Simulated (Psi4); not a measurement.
# ZnH2 (SMILES [H][Zn][H]): wB97M-V/def2-TZVPD (sweep point 4)

Aim: the energy change on altering one bond length of ZnH2 at wB97M-V/def2-TZVPD (sweep point 4), from 2 runs. 

Program for the calculation: Psi4 1.11.

### 1 Starting point

ZnH2: 3 atoms, total charge 0, spin state singlet. As SMILES, `[H][Zn][H]`. Geometry: a GFN2-xTB relaxation, a rough one for these elements and not checked as a minimum.

Bond lengths: Zn1–H2 1.499 Å, Zn1–H3 1.499 Å. Angles: H2–Zn1–H3 180.0°.

### 2 A single-point energy at wB97M-V/def2-TZVPD (sweep point 4)

File calc.py:

```python
import psi4

psi4.set_memory('1600 MB')
psi4.set_num_threads(1)
psi4.set_output_file('run.log', False)

m = psi4.geometry("""
Zn     0.000210     0.000120    -0.000080
H     -0.018120    -0.022340     1.498900
H      0.017920     0.022220    -1.498820
symmetry c1
""")

psi4.set_options(dict(basis='def2-TZVPD', reference='rks', puream=True, scf_type='pk', dft_radial_points=99, dft_spherical_points=590))

E = psi4.energy("wb97m-v")
print(f'wb97m-v energy: {E:.10f} Eh')
```

The run is started by

```bash
$ python calc.py
```

run.log:

```text
[...]
  Running in c1 symmetry.
[...]
  Nuclear repulsion =   21.355811379207459
[...]
  Multiplicity = 1
[...]
  Nalpha       = 16
  Nbeta        = 16
[...]
    Number of basis functions: 69
[...]
   @RKS iter   1: -1777.95723242564213   -8.49549e-01   5.89864e-02 DIIS/ADIIS
[...]
   @RKS iter   9: -1780.45436004959743   -1.63047e-08   2.10299e-07 DIIS
[...]
    Orbital Energies [Eh]
    ---------------------
    Doubly Occupied:
       1A   -347.845384     2A    -42.506036     3A    -37.376940
       4A    -37.376940     5A    -37.374218     6A     -5.014173
       7A     -3.373568     8A     -3.373568     9A     -3.368687
      10A     -0.644691    11A     -0.626717    12A     -0.626717
      13A     -0.623316    14A     -0.623316    15A     -0.447823
      16A     -0.378822
[...]
  @RKS Final Energy: -1780.45436004959743
   => Energetics <=
    Nuclear Repulsion Energy =             21.3558113792074593
    One-Electron Energy =               -2525.3365505496003607
    Two-Electron Energy =                 780.3084162434921609
    DFT Exchange-Correlation Energy =     -56.9175652040671096
    Empirical Dispersion Energy =           0.0000000000000000
    VV10 Nonlocal Energy =                  0.1355280813706162
    Total Energy =                      -1780.4543600495974260
[...]
 Multipole Moments:
 ------------------------------------------------------------------------------------
     Multipole            Electronic (a.u.)      Nuclear  (a.u.)        Total (a.u.)
 ------------------------------------------------------------------------------------
 L = 1.  Multiply by 2.5417464519 to convert [e a0] to [Debye]
 Dipole X            :         -0.0011039            0.0006922           -0.0004117
 Dipole Y            :         -0.0004171            0.0002317           -0.0001854
 Dipole Z            :          0.0000000            0.0000000            0.0000000
 Magnitude           :                                                    0.0004515
[...]
```

The script printed:

```text
wb97m-v energy: -1780.4543600496 Eh
```

Wall time 15 s (1 thread of Intel Xeon 6975P-C (Granite Rapids), shared host); peak memory 1.1 GiB.

### 3 The distorted shape, same level

File calc.py:

```python
import psi4

psi4.set_memory(1600000000)
psi4.set_num_threads(1)
psi4.core.set_output_file('run.log', False)

m = psi4.geometry("""
0 1
Zn     0.014874     0.018088    -1.199295
H     -0.018120    -0.022340     1.498900
H      0.032584     0.040188    -2.698035
symmetry c1
""")

psi4.set_options(dict(basis='def2-TZVPD', puream=True, scf_type='pk', dft_radial_points=99, dft_spherical_points=590))

E = psi4.energy('wb97m-v')
print('E =', round(E, 9))
for k, v in sorted(psi4.core.scalar_variables().items()):
    print(f'{k:45s} {v:18.10f}')
```

The run is started by

```bash
$ python calc.py
```

run.log:

```text
[...]
  Running in c1 symmetry.
[...]
  Nuclear repulsion =   16.599194767215007
[...]
  Multiplicity = 1
[...]
  Nalpha       = 16
  Nbeta        = 16
[...]
    Number of basis functions: 69
[...]
   @RKS iter   1: -1777.51617185142936   -7.18945e-01   5.99095e-02 DIIS/ADIIS
[...]
   @RKS iter  10: -1780.35688844037099   -1.76722e-08   7.10768e-07 DIIS
[...]
    Orbital Energies [Eh]
    ---------------------
    Doubly Occupied:
       1A   -347.886924     2A    -42.541889     3A    -37.413309
       4A    -37.413309     5A    -37.410576     6A     -5.052124
       7A     -3.411971     8A     -3.411971     9A     -3.406803
      10A     -0.671137    11A     -0.665248    12A     -0.665248
      13A     -0.661106    14A     -0.661105    15A     -0.463100
      16A     -0.307170
[...]
  @RKS Final Energy: -1780.35688844037099
   => Energetics <=
    Nuclear Repulsion Energy =             16.5991947672150069
    One-Electron Energy =               -2514.7457459936640589
    Two-Electron Energy =                 774.4922717705429704
    DFT Exchange-Correlation Energy =     -56.8387140510290436
    Empirical Dispersion Energy =           0.0000000000000000
    VV10 Nonlocal Energy =                  0.1361050665639475
    Total Energy =                      -1780.3568884403709944
[...]
 Multipole Moments:
 ------------------------------------------------------------------------------------
     Multipole            Electronic (a.u.)      Nuclear  (a.u.)        Total (a.u.)
 ------------------------------------------------------------------------------------
 L = 1.  Multiply by 2.5417464519 to convert [e a0] to [Debye]
 Dipole X            :         -0.0417696            0.0216287           -0.0201408
 Dipole Y            :         -2.2554631            1.1581643           -1.0972988
 Dipole Z            :          0.0000000            0.0000000            0.0000000
 Magnitude           :                                                    1.0974836
[...]
```

The script printed:

```text
E = -1780.35688844
CURRENT ENERGY                                  -1780.3568884404
CURRENT REFERENCE ENERGY                        -1780.3568884404
DD SOLVATION ENERGY                                 0.0000000000
DFT FUNCTIONAL TOTAL ENERGY                     -1780.3568884404
DFT TOTAL ENERGY                                -1780.3568884404
DFT VV10 ENERGY                                     0.1361050666
DFT XC ENERGY                                     -56.8387140510
GRID ELECTRONS ALPHA                               16.0000001154
GRID ELECTRONS BETA                                16.0000001154
GRID ELECTRONS TOTAL                               32.0000002309
NUCLEAR REPULSION ENERGY                           16.5991947672
ONE-ELECTRON ENERGY                             -2514.7457459937
PCM POLARIZATION ENERGY                             0.0000000000
PE ENERGY                                           0.0000000000
SCF ITERATION ENERGY                            -1780.3568884404
SCF ITERATIONS                                     10.0000000000
SCF TOTAL ENERGY                                -1780.3568884404
TWO-ELECTRON ENERGY                               774.4922717705
XC GRID RADIAL POINTS                              99.0000000000
XC GRID SPHERICAL POINTS                          590.0000000000
XC GRID TOTAL POINTS                           170590.0000000000
```

Wall time 16 s (1 thread of Intel Xeon 6975P-C (Granite Rapids), shared host); peak memory 0.98 GiB.

### 4 Summary of results

At wB97M-V/def2-TZVPD (sweep point 4):

```
                                                          quantity           value
                                         first shape: total energy  -1780.45436 Eh
                                        first shape: dipole moment          0.00 D
                                          first shape: HOMO energy       -10.31 eV
                                          first shape: LUMO energy         0.28 eV
                                        first shape: HOMO–LUMO gap        10.59 eV
                                     distorted shape: total energy  -1780.35689 Eh
                                    distorted shape: dipole moment          2.79 D
                                      distorted shape: HOMO energy        -8.36 eV
                                      distorted shape: LUMO energy        -0.44 eV
                                    distorted shape: HOMO–LUMO gap         7.92 eV
energy change with the Zn1–H2 bond stretched from 1.499 to 2.699 Å        2.652 eV
```

In words: With the Zn1–H2 bond stretched from 1.499 to 2.699 Å the energy rises by 2.65 eV (61 kcal/mol). The first shape isn't relaxed at this level, so the change isn't measured from a minimum. A restricted reference can't describe the breaking bond well at this length.
